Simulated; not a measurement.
Born–Oppenheimer molecular dynamics of a periodic cell of 23 atoms, Ca₈H₁₅ (host CaH2, host structure Pnma, one H atom removed), cell charge -1. It starts from an unrelaxed structure (largest force component 0.30 eV/Å).

The calculation used DFT PBEsol, scalar-relativistic, plane waves, PAW. Settings: cutoff 420 eV, k mesh 2x2x2, fermi-dirac smearing 0.05 eV, no spin polarisation.

```
ensemble        : NVT, Langevin thermostat
time step       : 0.5 fs
steps asked     : 180
set temperature : 900 K
friction        : 0.02 /fs
seed            : 302724
```

Frames 1 fs apart, positions in Å.

Velocities at 65.0 fs (Å/ps):

```
Ca 0.64 2.15 0.99
Ca 3.49 0.45 3.50
Ca -2.99 -1.52 4.71
Ca -7.49 -0.11 0.94
H 69.78 9.77 -10.12
H -14.70 -22.43 -9.26
H 30.99 -7.22 16.74
H 10.11 -2.68 31.63
H 35.07 -3.42 3.22
H -55.86 20.37 -28.80
H -6.83 -25.25 16.16
Ca -0.68 0.78 5.67
Ca 0.55 3.40 4.90
Ca -3.15 -3.66 4.33
Ca -3.65 0.61 0.57
H 10.49 18.48 -17.97
H 28.86 -40.60 -5.71
H 41.49 18.95 39.58
H -8.19 -52.96 18.71
H -60.49 -6.14 3.69
H -28.98 23.66 -3.94
H 38.40 5.10 -56.59
H 38.17 -13.22 -53.84
```

```xyz
23
Lattice="-6.0435 -3.6526 0.0000 6.0435 -3.6526 0.0000 0.0000 0.0000 6.9115" Properties=species:S:1:pos:R:3 time_fs=65.0 energy_less_start_eV=2.024 T=864
Ca 1.566 -2.765 0.938
Ca -4.600 -4.525 4.129
Ca 4.563 -2.671 2.706
Ca -1.449 -4.589 6.279
H 1.054 -0.724 6.616
H -1.022 -6.569 0.584
H -2.149 -4.812 4.303
H -0.122 -6.788 4.680
H -2.734 -4.988 1.304
H 3.241 -2.772 6.021
H -0.010 -0.792 2.522
Ca 1.362 -6.279 0.931
Ca 1.730 -4.768 4.109
Ca -1.549 -2.933 2.675
Ca -1.282 -0.690 6.197
H -3.767 -2.848 3.009
H 0.822 -4.531 6.487
H -0.739 -2.929 0.560
H 3.756 -4.504 4.173
H -0.255 -2.382 4.489
H 3.166 -4.982 1.125
H -3.431 -2.477 5.550
H 0.268 -4.816 2.079
23
Lattice="-6.0435 -3.6526 0.0000 6.0435 -3.6526 0.0000 0.0000 0.0000 6.9115" Properties=species:S:1:pos:R:3 time_fs=66.0 energy_less_start_eV=2.121 T=775
Ca 1.566 -2.764 0.939
Ca -4.597 -4.525 4.133
Ca 4.559 -2.672 2.710
Ca -1.456 -4.590 6.280
H 1.121 -0.723 6.601
H -1.030 -6.590 0.575
H -2.116 -4.814 4.316
H -0.109 -6.787 4.707
H -2.699 -4.993 1.307
H 3.184 -2.754 5.996
H -0.017 -0.813 2.532
Ca 1.362 -6.279 0.936
Ca 1.731 -4.765 4.114
Ca -1.552 -2.937 2.680
Ca -1.286 -0.689 6.197
H -3.761 -2.830 2.994
H 0.850 -4.569 6.483
H -0.700 -2.909 0.601
H 3.752 -4.554 4.195
H -0.316 -2.398 4.496
H 3.138 -4.954 1.117
H -3.393 -2.472 5.500
H 0.303 -4.828 2.031
23
Lattice="-6.0435 -3.6526 0.0000 6.0435 -3.6526 0.0000 0.0000 0.0000 6.9115" Properties=species:S:1:pos:R:3 time_fs=67.0 energy_less_start_eV=2.219 T=739
Ca 1.567 -2.762 0.939
Ca -4.593 -4.524 4.136
Ca 4.557 -2.673 2.715
Ca -1.462 -4.590 6.280
H 1.187 -0.733 6.580
H -1.025 -6.605 0.571
H -2.081 -4.811 4.320
H -0.095 -6.781 4.730
H -2.661 -4.995 1.304
H 3.123 -2.736 5.973
H -0.024 -0.835 2.534
Ca 1.362 -6.278 0.941
Ca 1.732 -4.761 4.118
Ca -1.555 -2.940 2.684
Ca -1.292 -0.689 6.196
H -3.759 -2.820 2.982
H 0.877 -4.602 6.485
H -0.667 -2.883 0.642
H 3.751 -4.604 4.222
H -0.374 -2.412 4.508
H 3.119 -4.916 1.108
H -3.356 -2.471 5.455
H 0.330 -4.840 1.991
23
Lattice="-6.0435 -3.6526 0.0000 6.0435 -3.6526 0.0000 0.0000 0.0000 6.9115" Properties=species:S:1:pos:R:3 time_fs=68.0 energy_less_start_eV=2.305 T=776
Ca 1.568 -2.760 0.939
Ca -4.589 -4.524 4.141
Ca 4.555 -2.673 2.719
Ca -1.470 -4.590 6.281
H 1.253 -0.750 6.564
H -1.014 -6.616 0.566
H -2.053 -4.804 4.313
H -0.085 -6.765 4.746
H -2.623 -4.990 1.299
H 3.062 -2.710 5.951
H -0.036 -0.866 2.532
Ca 1.362 -6.279 0.947
Ca 1.733 -4.758 4.123
Ca -1.558 -2.942 2.688
Ca -1.297 -0.690 6.195
H -3.764 -2.815 2.966
H 0.901 -4.631 6.487
H -0.639 -2.848 0.677
H 3.753 -4.649 4.244
H -0.429 -2.429 4.520
H 3.103 -4.871 1.100
H -3.319 -2.481 5.414
H 0.350 -4.850 1.955
23
Lattice="-6.0435 -3.6526 0.0000 6.0435 -3.6526 0.0000 0.0000 0.0000 6.9115" Properties=species:S:1:pos:R:3 time_fs=69.0 energy_less_start_eV=2.358 T=844
Ca 1.570 -2.760 0.940
Ca -4.585 -4.524 4.145
Ca 4.554 -2.674 2.723
Ca -1.477 -4.591 6.284
H 1.317 -0.782 6.546
H -0.995 -6.620 0.561
H -2.034 -4.790 4.295
H -0.078 -6.745 4.759
H -2.578 -4.975 1.300
H 2.998 -2.683 5.931
H -0.054 -0.901 2.521
Ca 1.362 -6.279 0.953
Ca 1.735 -4.754 4.128
Ca -1.562 -2.944 2.694
Ca -1.303 -0.691 6.195
H -3.778 -2.814 2.945
H 0.927 -4.662 6.490
H -0.612 -2.804 0.707
H 3.764 -4.686 4.262
H -0.483 -2.452 4.534
H 3.087 -4.833 1.086
H -3.278 -2.497 5.378
H 0.363 -4.851 1.932
23
Lattice="-6.0435 -3.6526 0.0000 6.0435 -3.6526 0.0000 0.0000 0.0000 6.9115" Properties=species:S:1:pos:R:3 time_fs=70.0 energy_less_start_eV=2.376 T=794
Ca 1.572 -2.759 0.941
Ca -4.580 -4.523 4.149
Ca 4.553 -2.675 2.726
Ca -1.484 -4.592 6.287
H 1.381 -0.820 6.528
H -0.965 -6.613 0.568
H -2.022 -4.776 4.271
H -0.077 -6.720 4.769
H -2.535 -4.950 1.299
H 2.935 -2.655 5.916
H -0.073 -0.949 2.502
Ca 1.363 -6.279 0.959
Ca 1.738 -4.750 4.133
Ca -1.565 -2.945 2.699
Ca -1.309 -0.693 6.194
H -3.792 -2.819 2.919
H 0.953 -4.687 6.491
H -0.589 -2.756 0.739
H 3.788 -4.723 4.276
H -0.531 -2.480 4.556
H 3.068 -4.797 1.065
H -3.240 -2.516 5.349
H 0.365 -4.845 1.923
23
Lattice="-6.0435 -3.6526 0.0000 6.0435 -3.6526 0.0000 0.0000 0.0000 6.9115" Properties=species:S:1:pos:R:3 time_fs=71.0 energy_less_start_eV=2.372 T=772
Ca 1.574 -2.758 0.942
Ca -4.576 -4.523 4.152
Ca 4.552 -2.675 2.729
Ca -1.491 -4.592 6.289
H 1.442 -0.855 6.514
H -0.929 -6.594 0.592
H -2.016 -4.765 4.247
H -0.080 -6.700 4.772
H -2.496 -4.923 1.295
H 2.877 -2.626 5.904
H -0.090 -0.997 2.476
Ca 1.364 -6.279 0.964
Ca 1.739 -4.747 4.138
Ca -1.567 -2.946 2.704
Ca -1.314 -0.696 6.194
H -3.800 -2.824 2.896
H 0.975 -4.711 6.486
H -0.571 -2.704 0.769
H 3.819 -4.759 4.279
H -0.563 -2.512 4.588
H 3.055 -4.758 1.049
H -3.209 -2.541 5.322
H 0.363 -4.828 1.926
23
Lattice="-6.0435 -3.6526 0.0000 6.0435 -3.6526 0.0000 0.0000 0.0000 6.9115" Properties=species:S:1:pos:R:3 time_fs=72.0 energy_less_start_eV=2.364 T=777
Ca 1.577 -2.758 0.944
Ca -4.572 -4.524 4.154
Ca 4.551 -2.676 2.732
Ca -1.497 -4.591 6.293
H 1.504 -0.893 6.511
H -0.891 -6.563 0.623
H -2.016 -4.754 4.218
H -0.081 -6.680 4.768
H -2.453 -4.893 1.292
H 2.821 -2.590 5.896
H -0.105 -1.036 2.453
Ca 1.364 -6.279 0.969
Ca 1.740 -4.742 4.142
Ca -1.568 -2.947 2.708
Ca -1.320 -0.700 6.193
H -3.803 -2.828 2.870
H 0.988 -4.733 6.476
H -0.562 -2.654 0.800
H 3.848 -4.797 4.271
H -0.588 -2.545 4.625
H 3.044 -4.715 1.040
H -3.183 -2.565 5.303
H 0.354 -4.798 1.944
23
Lattice="-6.0435 -3.6526 0.0000 6.0435 -3.6526 0.0000 0.0000 0.0000 6.9115" Properties=species:S:1:pos:R:3 time_fs=73.0 energy_less_start_eV=2.381 T=733
Ca 1.580 -2.759 0.946
Ca -4.569 -4.527 4.157
Ca 4.551 -2.677 2.734
Ca -1.502 -4.592 6.297
H 1.566 -0.942 6.519
H -0.857 -6.531 0.658
H -2.015 -4.744 4.183
H -0.075 -6.654 4.761
H -2.411 -4.860 1.297
H 2.761 -2.555 5.895
H -0.116 -1.069 2.431
Ca 1.365 -6.280 0.973
Ca 1.741 -4.737 4.146
Ca -1.569 -2.948 2.713
Ca -1.325 -0.702 6.192
H -3.800 -2.833 2.844
H 0.999 -4.749 6.468
H -0.558 -2.610 0.820
H 3.880 -4.825 4.258
H -0.606 -2.575 4.667
H 3.034 -4.679 1.036
H -3.160 -2.593 5.284
H 0.342 -4.756 1.974
```

Of the whole run (90 fs, mean temperature of the second half 747 K): The mean temperature of the second half is 17 % below the set value. A run of 0.09 ps of so small a system gives no equilibrium averages. Limits of this set-up: coarse k mesh, charged cell in a uniform background, uncorrected.

Time of the run: 14 min on 1 thread of Arm Neoverse V2 (shared host), peak memory 0.63 GiB.
